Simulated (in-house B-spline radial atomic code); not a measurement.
**Ts¹¹⁶⁺: other nuclei and constants**

Aim: how the energy and levels of Ts¹¹⁶⁺ answer to the model or size of the nucleus and the speed of light.

The numbers are computed with in-house B-spline radial atomic code version 1 (Dirac-Hartree-Fock, average of configuration, Fermi nucleus, basis-set limit), except any that are marked as measured or tabulated.

### 1 The atom as given

- element: tennessine (Z = 117)
- charge: +116
- electrons: 1
- configuration: 1s1
- Hamiltonian: Dirac-Coulomb
- nucleus: Fermi, rms radius 6.129 fm

Settings, as recorded:

```ini
Z = 117
electrons = 1.0
configuration = 1s1
hamiltonian = dirac
method = hf
spin_polarised = False
nucleus = fermi
rms_radius = 6.128898200322215
mass_number = 294
atomic_mass = 294.21084
speed_of_light = 137.035999084
```

The reference is known from an earlier run: -8888.253516 hartree (electron-nucleus part -24693.0133, recoil term 0.01657287) in all. Up to eight levels, counted from the top:

| orbital | occupation | energy (eV) | <r> (bohr) |
| --- | --- | --- | --- |
| 1s1/2 | 1 | -241861.7 | 0.008886 |

### 2 Gaussian nucleus

Settings: those of step 1 with these lines changed.

```diff
@@ -6,3 +6,3 @@
 spin_polarised = False
-nucleus = fermi
+nucleus = gauss
 rms_radius = 6.128898200322215
```

Results of the run (chosen fields of its result record, rounded):

```text
{
  "status": "converged",
  "scf [iteration, energy, orbital gradient]": [
    [1, -8889.47886579, 7.8e-10],
    [2, -8889.47886579, 7.68e-10]
  ],
  "energy [hartree]": {"total": -8889.47886579, "kinetic": 15819.601657, "nuclear": -24709.0805228, "coulomb": -7.1054273576e-15},
  "qed [hartree]": {"uehling": -16.14583, "wichmann_kroll": 1.037628},
  "recoil [hartree]": 0.01657515,
  "orbitals [hartree, bohr; first row names the columns]": [
    ["name", "occ", "eps", "<r>"],
    ["1s1/2", 1.0, -8889.4788658, 0.0088846]
  ],
  "sum_r [bohr^k]": {"-1": 211.7213, "1": 0.008884617, "2": 0.0001168465},
  "energy_minus_base [hartree]": -1.22534932
}
```

Run time: 0.05 s. Hardware: 1 thread, shared host.

energy_minus_base is the energy less that of the reference run.

### 3 Uniform sphere

Settings: those of step 2 with these lines changed.

```diff
@@ -6,3 +6,3 @@
 spin_polarised = False
-nucleus = gauss
+nucleus = sphere
 rms_radius = 6.128898200322215
```

From the record:

```text
{
  "status": "converged",
  "scf [iteration, energy, orbital gradient]": [
    [1, -8888.03676841, 7.24e-10],
    [2, -8888.03676841, 7.22e-10]
  ],
  "energy [hartree]": {"total": -8888.03676841, "kinetic": 15802.1398308, "nuclear": -24690.1765992},
  "qed [hartree]": {"uehling": -16.08579, "wichmann_kroll": 1.036279},
  "recoil [hartree]": 0.01657246,
  "orbitals [hartree, bohr; first row names the columns]": [
    ["name", "occ", "eps", "<r>"],
    ["1s1/2", 1.0, -8888.0367684, 0.0088867]
  ],
  "sum_r [bohr^k]": {"-1": 211.551, "1": 0.008886707, "2": 0.0001168918},
  "energy_minus_base [hartree]": 0.216748063
}
```

Run time: 0.05 s. Hardware: 1 thread, shared host.

### 4 Nearly point-like nucleus (rms radius 0.01 fm)

Settings: those of step 3 with these lines changed.

```diff
@@ -6,4 +6,4 @@
 spin_polarised = False
-nucleus = sphere
-rms_radius = 6.128898200322215
+nucleus = gauss
+rms_radius = 0.01
 mass_number = 294
```

From the record:

```text
{
  "status": "converged",
  "scf [iteration, energy, orbital gradient]": [
    [1, -9002.11767599, 2.34e-12],
    [2, -9002.11767599, 6.33e-12]
  ],
  "energy [hartree]": {"total": -9002.11767599, "kinetic": 17286.9062309, "nuclear": -26289.0239068, "coulomb": -7.1054273576e-15},
  "qed [hartree]": {"uehling": -21.21459, "wichmann_kroll": 1.150241},
  "recoil [hartree]": 0.01678518,
  "orbitals [hartree, bohr; first row names the columns]": [
    ["name", "occ", "eps", "<r>"],
    ["1s1/2", 1.0, -9002.117676, 0.0087234]
  ],
  "sum_r [bohr^k]": {"-1": 224.6932, "1": 0.008723436, "2": 0.0001133779},
  "energy_minus_base [hartree]": -113.86416
}
```

It took 0.14 s on 1 thread, shared host.

### 5 Rms radius × 0.98

Settings: those of step 4 with these lines changed.

```diff
@@ -6,4 +6,4 @@
 spin_polarised = False
-nucleus = gauss
-rms_radius = 0.01
+nucleus = fermi
+rms_radius = 6.0063
 mass_number = 294
```

From the record:

```text
{
  "status": "converged",
  "scf [iteration, energy, orbital gradient]": [
    [1, -8890.54634243, 8.02e-10],
    [2, -8890.54634243, 6.65e-10]
  ],
  "energy [hartree]": {"total": -8890.54634243, "kinetic": 15828.2497682, "nuclear": -24718.7961107, "coulomb": 7.1054273576e-15},
  "qed [hartree]": {"uehling": -16.16232, "wichmann_kroll": 1.038327},
  "recoil [hartree]": 0.01657714,
  "orbitals [hartree, bohr; first row names the columns]": [
    ["name", "occ", "eps", "<r>"],
    ["1s1/2", 1.0, -8890.5463424, 0.0088831]
  ],
  "sum_r [bohr^k]": {"-1": 211.7869, "1": 0.008883107, "2": 0.0001168135},
  "energy_minus_base [hartree]": -2.29282596
}
```

It took 0.06 s on 1 thread, shared host.

### 6 Rms radius × 1.02

Settings: those of step 5 with these lines changed.

```diff
@@ -7,3 +7,3 @@
 nucleus = fermi
-rms_radius = 6.0063
+rms_radius = 6.2515
 mass_number = 294
```

From the record:

```text
{
  "status": "converged",
  "scf [iteration, energy, orbital gradient]": [
    [1, -8885.96218728, 7.2e-10],
    [2, -8885.96218728, 7.6e-10]
  ],
  "energy [hartree]": {"total": -8885.96218728, "kinetic": 15781.4179752, "nuclear": -24667.3801625, "coulomb": -1.42108547152e-14},
  "qed [hartree]": {"uehling": -16.03669, "wichmann_kroll": 1.034646},
  "recoil [hartree]": 0.0165686,
  "orbitals [hartree, bohr; first row names the columns]": [
    ["name", "occ", "eps", "<r>"],
    ["1s1/2", 1.0, -8885.9621873, 0.0088897]
  ],
  "sum_r [bohr^k]": {"-1": 211.3677, "1": 0.008889677, "2": 0.0001169565},
  "energy_minus_base [hartree]": 2.29132919
}
```

Run time: 0.06 s. Hardware: 1 thread, shared host.

### 7 Speed of light × 0.9

Settings, as recorded:

```ini
Z = 117
electrons = 1.0
configuration = 1s1
hamiltonian = dirac
method = hf
spin_polarised = False
nucleus = fermi
rms_radius = 6.128898200322215
mass_number = 294
atomic_mass = 294.21084
speed_of_light = 123.3323991756
```

From the record:

```text
{
  "status": "converged",
  "scf [iteration, energy, orbital gradient]": [
    [1, -9893.84784985, 9.79e-10],
    [2, -9893.84784985, 9.56e-10]
  ],
  "energy [hartree]": {"total": -9893.84784985, "kinetic": 22492.7169195, "nuclear": -32386.5647694, "coulomb": 2.84217094304e-14},
  "orbitals [hartree, bohr; first row names the columns]": [
    ["name", "occ", "eps", "<r>"],
    ["1s1/2", 1.0, -9893.8478499, 0.0075624]
  ],
  "sum_r [bohr^k]": {"-1": 278.2605, "1": 0.007562399, "2": 8.929498e-05},
  "energy_minus_base [hartree]": -1005.59433
}
```

It took 0.02 s on 1 thread, shared host.

### 8 The shifts

All values are changes from the reference run; energy changes under 2e-04 eV count as noise.

| change | Δ total energy (eV) | Δ 1s1/2 level (eV) |
| --- | --- | --- |
| Gaussian nucleus | -33.34 | -33.34 |
| uniform sphere | +5.898 | +5.898 |
| nearly point-like nucleus (rms radius 0.01 fm) | -3098 | -3098 |
| rms radius × 0.98 | -62.39 | -62.39 |
| rms radius × 1.02 | +62.35 | +62.35 |
| speed of light × 0.9 | -2.736e+04 | -2.736e+04 |

The largest shift, -2.736e+04 eV, belongs to the run "speed of light × 0.9". A radius 2 % larger raises the energy by 62.4 eV, and one 2 % smaller lowers it by 62.4 eV. At a fixed rms radius the shape of the nuclear charge matters less than that: at most 33 eV.
